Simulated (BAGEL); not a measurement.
**CH2F3Si− (SMILES FC(F)(F)[SiH2-]) at RI-MP2/6-31G(d) (density fitting with qzvpp-jkfit, spherical functions)**

Aim: the energy change on altering one bond length of CH2F3Si− at RI-MP2/6-31G* (density fitting with qzvpp-jkfit, spherical functions), from 2 runs. 

The calculation is run with BAGEL 1.2.2.

5 further runs of the same task are left out: 4 that didn't finish, 1 set aside as unsound or not needed. Runs told in other sessions of the task aren't counted.

## Step 1: The system as given

CH2F3Si− has 7 atoms, charge -1, and is taken as a singlet. As SMILES, `FC(F)(F)[SiH2-]`. The shape is that of a GFN2-xTB optimisation.

Bond lengths: F1–C2 1.371 Å, C2–F3 1.370 Å, C2–F4 1.384 Å, C2–Si5 1.939 Å, Si5–H6 1.478 Å, Si5–H7 1.479 Å. Angles: F1–C2–F3 103.8°, F1–C2–F4 103.1°, F1–C2–Si5 113.1°, F3–C2–F4 103.1°, F3–C2–Si5 113.2°, F4–C2–Si5 118.9°, C2–Si5–H6 96.9°, C2–Si5–H7 96.9°, H6–Si5–H7 101.8°.

## Step 2: The energy at RI-MP2/6-31G(d) (density fitting with qzvpp-jkfit, spherical functions)

File calc.json:

```json
{ "bagel": [

{
  "title": "molecule",
  "basis": "6-31gs.json",
  "df_basis": "qzvpp-jkfit",
  "angstrom": "true",
  "geometry": [
    { "atom": "F", "xyz": [      -0.076110,      -0.836590,       1.625890 ] },
    { "atom": "C", "xyz": [       0.211320,      -0.564140,       0.313850 ] },
    { "atom": "F", "xyz": [       0.187870,      -1.794510,      -0.287750 ] },
    { "atom": "F", "xyz": [       1.560150,      -0.256110,       0.346720 ] },
    { "atom": "Si", "xyz": [      -1.019360,       0.701880,      -0.487250 ] },
    { "atom": "H", "xyz": [      -0.560900,       1.891460,       0.260200 ] },
    { "atom": "H", "xyz": [      -0.302970,       0.858000,      -1.771660 ] }
  ]
},

{ "title": "hf", "charge": -1 },

{ "title": "mp2", "charge": -1, "ncore": 9 }

]}
```

The basis set 6-31G* is read from a file made from the Basis Set Exchange's data (not shown).

Started as:

```bash
$ BAGEL_NUM_THREADS=1 BAGEL calc.json > calc.out
```

Log:

```text
* using 1 threads per process

  ===============================================================
  ===============================================================

  *** Geometry ***

  { "atom" : "F", "xyz" : [     -0.143827,     -1.580926,      3.072487 ] },
  { "atom" : "C", "xyz" : [      0.399337,     -1.066070,      0.593091 ] },
  { "atom" : "F", "xyz" : [      0.355023,     -3.391132,     -0.543769 ] },
  { "atom" : "F", "xyz" : [      2.948256,     -0.483978,      0.655206 ] },
  { "atom" : "Si", "xyz" : [     -1.926311,      1.326361,     -0.920769 ] },
  { "atom" : "H", "xyz" : [     -1.059947,      3.574341,      0.491707 ] },
  { "atom" : "H", "xyz" : [     -0.572530,      1.621385,     -3.347952 ] },

  Number of auxiliary basis functions:      470

  Since a DF basis is specified, we compute 2- and 3-index integrals:
    o Being stored without compression. Storage requirement is 0.023 GB

  Number of basis functions:       78
  Number of electrons      :       49

    * METHOD: MOLECULE                             0.23

  *** RHF ***

  === Nuclear Repulsion ===
   237.5404902248

      * DIIS with orbital gradients will be used.

  === RHF iteration (6-31gs.json) ===
      0       -625.98221273          0.02306308           0.08
      1       -626.15111430          0.01527749           0.08
      2       -626.23621977          0.00160093           0.08
      3       -626.23889928          0.00039811           0.08
      4       -626.23904140          0.00010175           0.08
      5       -626.23905659          0.00002505           0.08
      6       -626.23905740          0.00000846           0.08
      7       -626.23905747          0.00000367           0.08
      8       -626.23905748          0.00000122           0.08
      9       -626.23905749          0.00000043           0.08
     10       -626.23905749          0.00000015           0.08
     11       -626.23905749          0.00000004           0.08
     12       -626.23905749          0.00000001           0.08
     13       -626.23905749          0.00000001           0.08
    * SCF iteration converged.

    * Permanent dipole moment:
           (   -1.233259,     0.862252,    -0.596160) a.u.

    * METHOD: HF                                   1.25

  *** RHF ***

  === Nuclear Repulsion ===
   237.5404902248

      * DIIS with orbital gradients will be used.

  === RHF iteration (6-31gs.json) ===
      0       -626.23905749          0.00000000           0.08
    * SCF iteration converged.

    * Permanent dipole moment:
           (   -1.233259,     0.862252,    -0.596161) a.u.

  === DF-MP2 calculation ===

    * freezing 9 orbitals
    * 3-index integral transformation done
    * assembly done

      MP2 correlation energy:   -0.7152030241      0.05

      MP2 total energy:       -626.9542605093

    * METHOD: MP2                                  0.22

  ===============================================================
```

Wall time 1.9 s (1 thread of Arm Neoverse V2, shared host).

## Step 3: The distorted shape at the same level

File job.json:

```json
{ "bagel" : [

{
  "title" : "molecule",
  "basis" : "6-31gs.json",
  "df_basis" : "qzvpp-jkfit",
  "angstrom" : "true",
  "geometry" : [
    { "atom" : "F", "xyz" : [      -0.072593,      -0.652071,       1.716112 ] },
    { "atom" : "C", "xyz" : [       0.214837,      -0.379621,       0.404072 ] },
    { "atom" : "F", "xyz" : [       0.187870,      -1.794510,      -0.287750 ] },
    { "atom" : "F", "xyz" : [       1.563667,      -0.071591,       0.436942 ] },
    { "atom" : "Si", "xyz" : [      -1.015843,       0.886399,      -0.397028 ] },
    { "atom" : "H", "xyz" : [      -0.557383,       2.075979,       0.350422 ] },
    { "atom" : "H", "xyz" : [      -0.299453,       1.042519,      -1.681438 ] }
  ]
},

{ "title" : "hf", "charge" : -1 },

{ "title" : "mp2", "charge" : -1, "ncore" : 9 }

]}
```

The basis set 6-31G* is read from a file made from the Basis Set Exchange's data (not shown).

Started as:

```bash
$ BAGEL_NUM_THREADS=1 BAGEL job.json > job.out
```

Log:

```text
* using 1 threads per process

  ===============================================================
  ===============================================================

  *** Geometry ***

  { "atom" : "F", "xyz" : [     -0.137181,     -1.232236,      3.242982 ] },
  { "atom" : "C", "xyz" : [      0.405983,     -0.717380,      0.763585 ] },
  { "atom" : "F", "xyz" : [      0.355023,     -3.391132,     -0.543769 ] },
  { "atom" : "F", "xyz" : [      2.954902,     -0.135287,      0.825701 ] },
  { "atom" : "Si", "xyz" : [     -1.919665,      1.675051,     -0.750274 ] },
  { "atom" : "H", "xyz" : [     -1.053301,      3.923032,      0.662202 ] },
  { "atom" : "H", "xyz" : [     -0.565884,      1.970075,     -3.177457 ] },

  Number of auxiliary basis functions:      470

  Since a DF basis is specified, we compute 2- and 3-index integrals:
    o Being stored without compression. Storage requirement is 0.023 GB

  Number of basis functions:       78
  Number of electrons      :       49

    * METHOD: MOLECULE                             0.23

  *** RHF ***

  === Nuclear Repulsion ===
   230.5744693628

      * DIIS with orbital gradients will be used.

  === RHF iteration (6-31gs.json) ===
      0       -625.91923448          0.02458656           0.08
      1       -626.09214692          0.01770792           0.08
      2       -626.21079596          0.00182879           0.08
      3       -626.21435657          0.00061651           0.08
      4       -626.21468762          0.00017564           0.08
      5       -626.21472555          0.00007558           0.08
      6       -626.21473030          0.00002722           0.08
      7       -626.21473125          0.00000629           0.08
      8       -626.21473130          0.00000312           0.08
      9       -626.21473131          0.00000124           0.08
     10       -626.21473131          0.00000033           0.08
     11       -626.21473131          0.00000015           0.08
     12       -626.21473131          0.00000006           0.08
     13       -626.21473131          0.00000002           0.08
     14       -626.21473131          0.00000001           0.08
    * SCF iteration converged.

    * Permanent dipole moment:
           (   -1.217179,     0.494762,    -0.739315) a.u.

    * METHOD: HF                                   1.32

  *** RHF ***

  === Nuclear Repulsion ===
   230.5744693628

      * DIIS with orbital gradients will be used.

  === RHF iteration (6-31gs.json) ===
      0       -626.21473131          0.00000000           0.08
    * SCF iteration converged.

    * Permanent dipole moment:
           (   -1.217179,     0.494761,    -0.739315) a.u.

  === DF-MP2 calculation ===

    * freezing 9 orbitals
    * 3-index integral transformation done
    * assembly done

      MP2 correlation energy:   -0.7253239403      0.05

      MP2 total energy:       -626.9400552487

    * METHOD: MP2                                  0.22

  ===============================================================
```

It took 1.9 s on 1 thread of Arm Neoverse V2, shared host.

## Step 4: What came out

At RI-MP2/6-31G* (density fitting with qzvpp-jkfit, spherical functions), 9 core orbitals frozen:

| quantity | value |
| --- | --- |
| first shape: total energy | -626.95426 Eh |
| first shape: correlation energy (9 core orbitals frozen) | -715.2 mEh |
| distorted shape: total energy | -626.94006 Eh |
| distorted shape: correlation energy (9 core orbitals frozen) | -725.3 mEh |
| energy change with the C2–F3 bond stretched from 1.370 to 1.575 Å | 0.387 eV |

What this shows: With the C2–F3 bond stretched from 1.370 to 1.575 Å the energy rises by 0.39 eV (37.3 kJ/mol). The first shape isn't relaxed at this level, so the change isn't measured from a minimum.
